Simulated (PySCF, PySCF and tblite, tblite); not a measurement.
# C5H8FNO: a path driven as rotation about a bond, and NMR exchange

How fast is rotation about a bond in C5H8FNO (`C=C(C(N)=O)[C@H](C)F`), and when do the exchanging lines merge?

Computed with tblite 0.8.0 (tight binding) and PySCF 2.14.0 (DFT, with response routines of our own); each step states its level. Atoms count from 0 throughout.

### 1 The starting structure

16 atoms, charge 0, multiplicity 1; geometry from: force field or distance geometry start.

Bonds of the start (Å): C0–C1 1.34, C0–H8 1.08, C0–H9 1.10, C1–C2 1.50, C1–C5 1.51, C2–N3 1.35, C2–O4 1.23, C5–C6 1.52, C5–F7 1.37, C5–H12 1.10, C6–H13 1.10, C6–H14 1.09, C6–H15 1.11, N3–H10 1.02, N3–H11 1.00.

### 2 GFN2-xTB relaxation, start minimum

The job: settings as JSON, then the geometry in Å.

```
{"job": {"xc": "GFN2-xTB", "basis": "xTB", "kind": "relax"}, "charge": 0, "multiplicity": 1}
C      0.594300     1.461000    -0.340800
C      0.265700     0.349700     0.327800
C      1.145800    -0.867700     0.305500
N      2.468000    -0.642400     0.129100
O      0.690300    -1.991800     0.487700
C     -0.973200     0.206900     1.180800
C     -2.118700    -0.453700     0.438900
F     -1.401900     1.448200     1.583800
H      1.465900     1.540600    -0.973300
H     -0.068800     2.332700    -0.289100
H      3.072800    -1.457400     0.209800
H      2.882200     0.264600     0.189600
H     -0.748600    -0.341400     2.113500
H     -1.873600    -1.478000     0.129300
H     -2.400500     0.129400    -0.443800
H     -3.007400    -0.491700     1.098400
```

Run with:

```sh
OMP_NUM_THREADS=1 python ens_run.py task.json out
```

One launch serves the whole session.

Output:

```text
step      E/eV     max force
  0    -720.58913    1.011
  1    -720.62057    1.045
  2    -720.63284    0.292
  3    -720.63721    0.212
  4    -720.64159    0.184
  5    -720.64436    0.139
  6    -720.64582    0.118
  7    -720.64738    0.131
  8    -720.64922    0.129
  9    -720.65096    0.110
 10    -720.65244    0.109
 11    -720.65376    0.105
 12    -720.65478    0.073
 13    -720.65553    0.057
 14    -720.65617    0.057
 15    -720.65675    0.074
 16    -720.65723    0.065
 17    -720.65761    0.055
 18    -720.65800    0.051
 19    -720.65845    0.060
 20    -720.65888    0.061
 21    -720.65919    0.043
 22    -720.65942    0.041
 23    -720.65962    0.038
 24    -720.65980    0.033
 25    -720.65991    0.023
 26    -720.65997    0.019
 27    -720.66001    0.018
 28    -720.66006    0.019
 29    -720.66011    0.022
 30    -720.66015    0.016
 31    -720.66019    0.018
 32    -720.66023    0.018
 33    -720.66026    0.015
 34    -720.66029    0.014
 35    -720.66031    0.010
 36    -720.66032    0.012
 37    -720.66034    0.012
 38    -720.66036    0.011
 39    -720.66038    0.014
 40    -720.66041    0.013
 41    -720.66044    0.012
 42    -720.66046    0.012
 43    -720.66048    0.010
 44    -720.66049    0.011
 45    -720.66051    0.013
 46    -720.66054    0.011
 47    -720.66056    0.012
 48    -720.66058    0.011
 49    -720.66059    0.012
 50    -720.66062    0.015
 51    -720.66066    0.023
 52    -720.66071    0.025
 53    -720.66076    0.021
 54    -720.66080    0.014
 55    -720.66085    0.018
 56    -720.66089    0.019
 57    -720.66093    0.013
 58    -720.66094    0.009
 59    -720.66095    0.008
 60    -720.66096    0.007
 61    -720.66097    0.005
 62    -720.66097    0.005
 63    -720.66098    0.007
 64    -720.66098    0.007
 65    -720.66099    0.006
 66    -720.66099    0.005
 67    -720.66100    0.005
 68    -720.66100    0.004
 69    -720.66100    0.004
 70    -720.66100    0.003
 71    -720.66100    0.003
```

The energy fell by 0.072 eV, and the atoms moved 0.07 Å (root mean square).

### 3 Relaxed scan, rotation

The job: settings as JSON, then the geometry in Å.

```
{"job": {"xc": "GFN2-xTB", "basis": "xTB", "coordinate": [["t", [1, 2, 3, 10], 0.25], ["t", [1, 2, 3, 11], 0.25], ["t", [4, 2, 3, 10], 0.25], ["t", [4, 2, 3, 11], 0.25]], "kind": "drive"}, "charge": 0, "multiplicity": 1}
C      0.567198     1.467753    -0.317322
C      0.277372     0.370918     0.370098
C      1.103612    -0.876103     0.321791
N      2.432901    -0.675870     0.171738
O      0.624044    -1.987106     0.412847
C     -0.974767     0.246800     1.201596
C     -2.078893    -0.470257     0.435067
F     -1.419443     1.504970     1.570842
H      1.430135     1.542532    -0.956994
H     -0.073201     2.332747    -0.272087
H      3.037501    -1.480131     0.142728
H      2.840008     0.241127     0.171297
H     -0.753922    -0.281733     2.137894
H     -1.737417    -1.470130     0.185666
H     -2.309138     0.075252    -0.477189
H     -2.973589    -0.531825     1.049332
```

Output:

```text
point  coordinate     E/eV
  0     16.500     -720.62164
  1     31.000     -720.51446
  2     45.800     -720.36226
  3     61.000     -720.20960
  4     76.500     -720.09275
  5     92.300     -720.05496
  6    108.100     -720.12116
  7    123.500     -720.24941
  8    138.600     -720.40572
  9    153.300     -720.54270
 10    167.700     -720.62935
 11    182.100     -720.64751
```

The highest point is number 5, 13.1 kcal/mol above the first.

### 4 Nudged elastic band, leg 1

Changed since step 3:

```diff
@@ -1,2 +1,2 @@
-{"job": {"xc": "GFN2-xTB", "basis": "xTB", "coordinate": [["t", [1, 2, 3, 10], 0.25], ["t", [1, 2, 3, 11], 0.25], ["t", [4, 2, 3, 10], 0.25], ["t", [4, 2, 3, 11], 0.25]], "kind": "drive"}, "charge": 0, "multiplicity": 1}
+{"job": {"xc": "GFN2-xTB", "basis": "xTB", "kind": "neb"}, "charge": 0, "multiplicity": 1}
 C      0.567198     1.467753    -0.317322
```

Output:

```text
image   E - E0 / eV
  0       0.0000
  1       0.1310
  2       0.4923
  3       0.6048
  4       0.2001
  5       0.0161
  6       0.0020
```

The highest point is number 3, 13.9 kcal/mol above the first.

### 5 Saddle search, leg 1

The job: settings as JSON, then the geometry in Å.

```
{"job": {"xc": "GFN2-xTB", "basis": "xTB", "kind": "saddle"}, "charge": 0, "multiplicity": 1}
C      0.546049     1.507759    -0.677473
C      0.252399     0.433766     0.051098
C      1.183612    -0.710446     0.159669
N      2.453713    -0.479645    -0.458543
O      0.904148    -1.741177     0.723652
C     -1.046984     0.277999     0.801207
C     -2.062586    -0.530841     0.003121
F     -1.580234     1.525230     1.072417
H      1.484692     1.573822    -1.198074
H     -0.141417     2.333444    -0.753375
H      2.604248    -1.188727    -1.172539
H      3.180844    -0.634970     0.236645
H     -0.860119    -0.192400     1.774917
H     -1.672171    -1.529701    -0.164824
H     -2.249244    -0.046653    -0.952770
H     -2.996951    -0.597459     0.554871
```

Output:

```text
step      E/eV     max force
  0    -720.05622   0.0291
  1    -720.05978   0.1123
  2    -720.05826   0.0324
  3    -720.05960   0.0407
  4    -720.06055   0.0174
  5    -720.06123   0.0217
  6    -720.06143   0.0077
  7    -720.06143   0.0010
lowest wavenumbers (cm-1): -446.7 55.7 57.7 172.1 200.7 222.9
```

Point group C1; 1 imaginary mode, 447i cm⁻¹, carried by H10, H11. Steps downhill from it reached both ends.

### 6 Saddle search, other pyramid

The job: settings as JSON, then the geometry in Å.

```
{"job": {"xc": "GFN2-xTB", "basis": "xTB", "kind": "saddle"}, "charge": 0, "multiplicity": 1}
C      0.591538     1.570349    -0.598506
C      0.252455     0.471637     0.071398
C      1.156235    -0.696159     0.161363
N      2.390622    -0.524009    -0.542302
O      0.881437    -1.700830     0.772709
C     -1.066982     0.309073     0.783281
C     -2.019545    -0.589551     0.002934
F     -1.660114     1.545320     0.961250
H      1.543429     1.635291    -1.094614
H     -0.070687     2.418228    -0.649993
H      2.858768     0.305331    -0.184118
H      2.184659    -0.316661    -1.516963
H     -0.898919    -0.096023     1.789656
H     -1.597988    -1.587748    -0.062084
H     -2.170567    -0.190855    -0.997727
H     -2.977883    -0.637317     0.513733
```

Output:

```text
step      E/eV     max force
  0    -719.81304   0.7145
  1    -719.87716   0.2229
  2    -719.89194   0.1054
  3    -719.89338   0.0547
  4    -719.89370   0.0289
  5    -719.89360   0.0372
  6    -719.89366   0.0030
lowest wavenumbers (cm-1): -447.9 45.5 62.4 179.3 204.0 228.3
```

Point group C1; 1 imaginary mode, 448i cm⁻¹, carried by H11, H10. It was not shown to link both ends.

### 7 Shieldings, start: PBE0/pcSseg-1

The job: settings as JSON, then the geometry in Å.

```
{"job": {"kind": "nmr", "xc": "PBE0", "basis": "pcSseg-1", "pop": false}, "charge": 0, "multiplicity": 1}
C      0.567198     1.467753    -0.317322
C      0.277372     0.370918     0.370098
C      1.103612    -0.876103     0.321791
N      2.432901    -0.675870     0.171738
O      0.624044    -1.987106     0.412847
C     -0.974767     0.246800     1.201596
C     -2.078893    -0.470257     0.435067
F     -1.419443     1.504970     1.570842
H      1.430135     1.542532    -0.956994
H     -0.073201     2.332747    -0.272087
H      3.037501    -1.480131     0.142728
H      2.840008     0.241127     0.171297
H     -0.753922    -0.281733     2.137894
H     -1.737417    -1.470130     0.185666
H     -2.309138     0.075252    -0.477189
H     -2.973589    -0.531825     1.049332
```

Output:

```text
coarse grid: 13624 points
cycle   1  E = -424.4174100864  dE =  1.204e+00  |g| = 9.421e-01  |ddm| = 3.550e+00
cycle   2  E = -423.9262209194  dE =  4.912e-01  |g| = 1.847e+00  |ddm| = 2.655e+00
cycle   3  E = -424.5727563747  dE = -6.465e-01  |g| = 2.814e-01  |ddm| = 2.074e+00
cycle   4  E = -424.5878222448  dE = -1.507e-02  |g| = 8.679e-02  |ddm| = 2.683e-01
cycle   5  E = -424.5889095066  dE = -1.087e-03  |g| = 3.350e-02  |ddm| = 7.832e-02
cycle   6  E = -424.5891579175  dE = -2.484e-04  |g| = 7.784e-03  |ddm| = 3.516e-02
cycle   7  E = -424.5891704050  dE = -1.249e-05  |g| = 3.119e-03  |ddm| = 7.764e-03
cycle   8  E = -424.5891725800  dE = -2.175e-06  |g| = 6.019e-04  |ddm| = 2.470e-03
final grid: 132824 points
cycle   9  E = -424.6519099427  dE = -3.093e-05  |g| = 1.291e-02  |ddm| = 3.140e-02
cycle  10  E = -424.6518356131  dE =  7.433e-05  |g| = 2.375e-02  |ddm| = 2.795e-02
cycle  11  E = -424.6519422131  dE = -1.066e-04  |g| = 2.809e-03  |ddm| = 1.972e-02
cycle  12  E = -424.6519438486  dE = -1.636e-06  |g| = 3.771e-04  |ddm| = 2.363e-03
cycle  13  E = -424.6519438659  dE = -1.727e-08  |g| = 1.735e-04  |ddm| = 4.138e-04
cycle  14  E = -424.6519438703  dE = -4.381e-09  |g| = 3.339e-05  |ddm| = 1.355e-04
cycle  15  E = -424.6519438705  dE = -1.902e-10  |g| = 1.774e-05  |ddm| = 4.993e-05
converged SCF energy = -424.6519438705

GIAO shielding tensors (ppm)
atom      isotropic    diamagn.    paramagn.     s11        s22        s33       span
  0 C       65.422     253.555    -188.133    -46.551     68.750    174.067    220.618
  1 C       29.068     265.718    -236.651    -86.106     35.491    137.819    223.924
  2 C       17.325     244.936    -227.611    -72.319     26.859     97.434    169.753
  3 N      154.606     323.462    -168.857     65.330    157.216    241.272    175.941
  4 O      -69.781     402.383    -472.164   -364.604   -190.057    345.319    709.923
  5 C       93.629     241.152    -147.523     58.301     79.733    142.852     84.552
  6 C      159.197     249.322     -90.126    142.022    150.157    185.411     43.389
  7 F      381.276     473.223     -91.947    335.304    388.132    420.391     85.086
  8 H       25.831      32.632      -6.800     22.797     25.292     29.405      6.608
  9 H       25.627      31.478      -5.850     22.742     23.935     30.205      7.462
 10 H       27.132      29.975      -2.843     22.936     23.263     35.196     12.260
 11 H       26.283      33.265      -6.982     21.046     26.169     31.634     10.588
 12 H       26.352      29.662      -3.311     23.433     26.294     29.328      5.895
 13 H       29.245      30.321      -1.076     24.119     29.125     34.492     10.373
 14 H       30.565      30.856      -0.291     27.397     29.409     34.889      7.492
 15 H       29.952      28.323       1.629     26.502     27.190     36.164      9.662
```

Wall time 17 s (1 thread of Arm Neoverse V2, shared host); peak memory 0.8 GiB.

Key values: HOMO -7.66 eV, LUMO -1.06 eV; dipole 3.19 D.

### 8 Shieldings, saddle of leg 1: PBE0/pcSseg-1

The job: settings as JSON, then the geometry in Å.

```
{"job": {"kind": "nmr", "xc": "PBE0", "basis": "pcSseg-1", "pop": false}, "charge": 0, "multiplicity": 1}
C      0.591538     1.570349    -0.598506
C      0.252455     0.471637     0.071398
C      1.156235    -0.696159     0.161363
N      2.390622    -0.524009    -0.542302
O      0.881437    -1.700830     0.772709
C     -1.066982     0.309073     0.783281
C     -2.019545    -0.589551     0.002934
F     -1.660114     1.545320     0.961250
H      1.543429     1.635291    -1.094614
H     -0.070687     2.418228    -0.649993
H      2.487219    -1.274588    -1.222421
H      3.159749    -0.652817     0.111324
H     -0.898919    -0.096023     1.789656
H     -1.597988    -1.587748    -0.062084
H     -2.170567    -0.190855    -0.997727
H     -2.977883    -0.637317     0.513733
```

Output:

```text
coarse grid: 13624 points
cycle   1  E = -424.4036980185  dE =  1.136e+00  |g| = 9.296e-01  |ddm| = 3.553e+00
cycle   2  E = -424.0184147991  dE =  3.853e-01  |g| = 1.716e+00  |ddm| = 2.329e+00
cycle   3  E = -424.5548167378  dE = -5.364e-01  |g| = 2.589e-01  |ddm| = 1.776e+00
cycle   4  E = -424.5679888460  dE = -1.317e-02  |g| = 7.721e-02  |ddm| = 2.790e-01
cycle   5  E = -424.5688831265  dE = -8.943e-04  |g| = 3.058e-02  |ddm| = 7.636e-02
cycle   6  E = -424.5690848836  dE = -2.018e-04  |g| = 7.952e-03  |ddm| = 3.322e-02
cycle   7  E = -424.5690989225  dE = -1.404e-05  |g| = 2.379e-03  |ddm| = 7.750e-03
cycle   8  E = -424.5691000668  dE = -1.144e-06  |g| = 6.444e-04  |ddm| = 2.011e-03
final grid: 132824 points
cycle   9  E = -424.6310668912  dE = -2.828e-05  |g| = 1.307e-02  |ddm| = 3.449e-02
cycle  10  E = -424.6309867336  dE =  8.016e-05  |g| = 2.443e-02  |ddm| = 2.944e-02
cycle  11  E = -424.6310999572  dE = -1.132e-04  |g| = 2.857e-03  |ddm| = 2.059e-02
cycle  12  E = -424.6311015873  dE = -1.630e-06  |g| = 3.941e-04  |ddm| = 2.322e-03
cycle  13  E = -424.6311016060  dE = -1.862e-08  |g| = 1.778e-04  |ddm| = 4.186e-04
cycle  14  E = -424.6311016109  dE = -4.940e-09  |g| = 4.474e-05  |ddm| = 1.593e-04
cycle  15  E = -424.6311016113  dE = -4.327e-10  |g| = 1.747e-05  |ddm| = 6.070e-05
converged SCF energy = -424.6311016113

GIAO shielding tensors (ppm)
atom      isotropic    diamagn.    paramagn.     s11        s22        s33       span
  0 C       45.156     251.695    -206.538    -72.888     34.761    173.596    246.483
  1 C       30.578     265.231    -234.653    -72.914     32.569    132.077    204.991
  2 C       -1.738     245.621    -247.359    -97.644     10.037     82.393    180.037
  3 N      194.220     317.406    -123.187    145.499    188.336    248.823    103.324
  4 O     -260.187     404.174    -664.361   -715.445   -386.144    321.028   1036.473
  5 C       94.863     241.063    -146.200     60.659     78.977    144.954     84.295
  6 C      162.078     249.387     -87.308    147.921    152.354    185.960     38.039
  7 F      387.934     473.116     -85.182    346.342    393.876    423.585     77.243
  8 H       23.594      30.526      -6.931     21.299     22.245     27.238      5.939
  9 H       24.825      30.928      -6.103     20.804     23.816     29.857      9.054
 10 H       29.768      30.004      -0.235     25.351     26.364     37.590     12.239
 11 H       29.706      29.154       0.552     25.261     26.094     37.764     12.503
 12 H       26.006      30.237      -4.231     22.681     25.769     29.567      6.886
 13 H       30.068      30.725      -0.656     25.543     29.717     34.945      9.401
 14 H       30.653      30.572       0.081     27.433     29.471     35.055      7.623
 15 H       29.971      28.537       1.435     26.503     27.204     36.207      9.704
```

Run time: 17 s. Hardware: 1 thread of Arm Neoverse V2, shared host; peak memory 0.85 GiB.

Key values: HOMO -7.56 eV, LUMO -1.83 eV; dipole 2.05 D.

### 9 Shieldings, end: PBE0/pcSseg-1

The job: settings as JSON, then the geometry in Å.

```
{"job": {"kind": "nmr", "xc": "PBE0", "basis": "pcSseg-1", "pop": false}, "charge": 0, "multiplicity": 1}
C      0.668546     1.626261    -0.141435
C      0.286192     0.533153     0.504843
C      1.190749    -0.626655     0.783102
N      2.123363    -0.870054    -0.165935
O      1.091850    -1.306685     1.782970
C     -1.088680     0.364007     1.096092
C     -1.891717    -0.701321     0.357935
F     -1.783087     1.557950     1.053780
H      1.668399     1.759331    -0.518713
H     -0.009391     2.451962    -0.279217
H      2.183497    -0.331146    -1.009997
H      2.769574    -1.627789    -0.020534
H     -0.989393     0.100474     2.157160
H     -1.394497    -1.661282     0.458565
H     -1.975913    -0.441985    -0.695313
H     -2.888938    -0.768311     0.785143
```

Output:

```text
coarse grid: 13624 points
cycle   1  E = -424.4173029468  dE =  1.207e+00  |g| = 9.432e-01  |ddm| = 3.556e+00
cycle   2  E = -423.9209710869  dE =  4.963e-01  |g| = 1.854e+00  |ddm| = 2.708e+00
cycle   3  E = -424.5737460080  dE = -6.528e-01  |g| = 2.791e-01  |ddm| = 2.122e+00
cycle   4  E = -424.5885866835  dE = -1.484e-02  |g| = 8.725e-02  |ddm| = 2.680e-01
cycle   5  E = -424.5896974167  dE = -1.111e-03  |g| = 3.345e-02  |ddm| = 7.809e-02
cycle   6  E = -424.5899456324  dE = -2.482e-04  |g| = 7.765e-03  |ddm| = 3.495e-02
cycle   7  E = -424.5899579790  dE = -1.235e-05  |g| = 3.115e-03  |ddm| = 7.817e-03
cycle   8  E = -424.5899601443  dE = -2.165e-06  |g| = 6.043e-04  |ddm| = 2.455e-03
final grid: 132824 points
cycle   9  E = -424.6524237649  dE = -3.052e-05  |g| = 1.273e-02  |ddm| = 3.033e-02
cycle  10  E = -424.6523489027  dE =  7.486e-05  |g| = 2.369e-02  |ddm| = 2.784e-02
cycle  11  E = -424.6524551705  dE = -1.063e-04  |g| = 2.687e-03  |ddm| = 1.996e-02
cycle  12  E = -424.6524566667  dE = -1.496e-06  |g| = 3.746e-04  |ddm| = 2.252e-03
cycle  13  E = -424.6524566841  dE = -1.741e-08  |g| = 1.715e-04  |ddm| = 4.054e-04
cycle  14  E = -424.6524566884  dE = -4.263e-09  |g| = 3.577e-05  |ddm| = 1.324e-04
cycle  15  E = -424.6524566886  dE = -2.243e-10  |g| = 1.755e-05  |ddm| = 5.123e-05
converged SCF energy = -424.6524566886

GIAO shielding tensors (ppm)
atom      isotropic    diamagn.    paramagn.     s11        s22        s33       span
  0 C       67.754     252.608    -184.854    -41.088     69.747    174.601    215.689
  1 C       29.438     265.738    -236.300    -82.960     37.527    133.748    216.707
  2 C       17.888     244.665    -226.777    -73.528     29.666     97.527    171.055
  3 N      154.510     324.757    -170.247     63.127    157.989    242.414    179.287
  4 O      -72.026     400.891    -472.917   -366.191   -198.316    348.430    714.620
  5 C       94.031     241.252    -147.221     61.938     77.584    142.570     80.632
  6 C      163.379     249.532     -86.153    149.529    155.151    185.456     35.928
  7 F      392.834     473.404     -80.569    352.763    394.494    431.245     78.482
  8 H       25.922      31.714      -5.792     23.078     25.159     29.529      6.451
  9 H       25.758      31.180      -5.422     22.890     24.189     30.195      7.305
 10 H       26.289      34.789      -8.500     21.281     26.116     31.470     10.189
 11 H       27.092      30.350      -3.258     22.813     23.246     35.218     12.405
 12 H       25.766      29.505      -3.739     22.022     25.684     29.590      7.568
 13 H       30.290      30.669      -0.379     25.928     29.980     34.963      9.036
 14 H       30.663      31.086      -0.424     27.562     29.291     35.134      7.573
 15 H       30.014      28.398       1.615     26.339     27.329     36.373     10.035
```

Run time: 17 s. Hardware: 1 thread of Arm Neoverse V2, shared host; peak memory 0.81 GiB.

This run: HOMO -7.67 eV, LUMO -1.02 eV; dipole 3.74 D.

(Continued in part 2 of 2.)
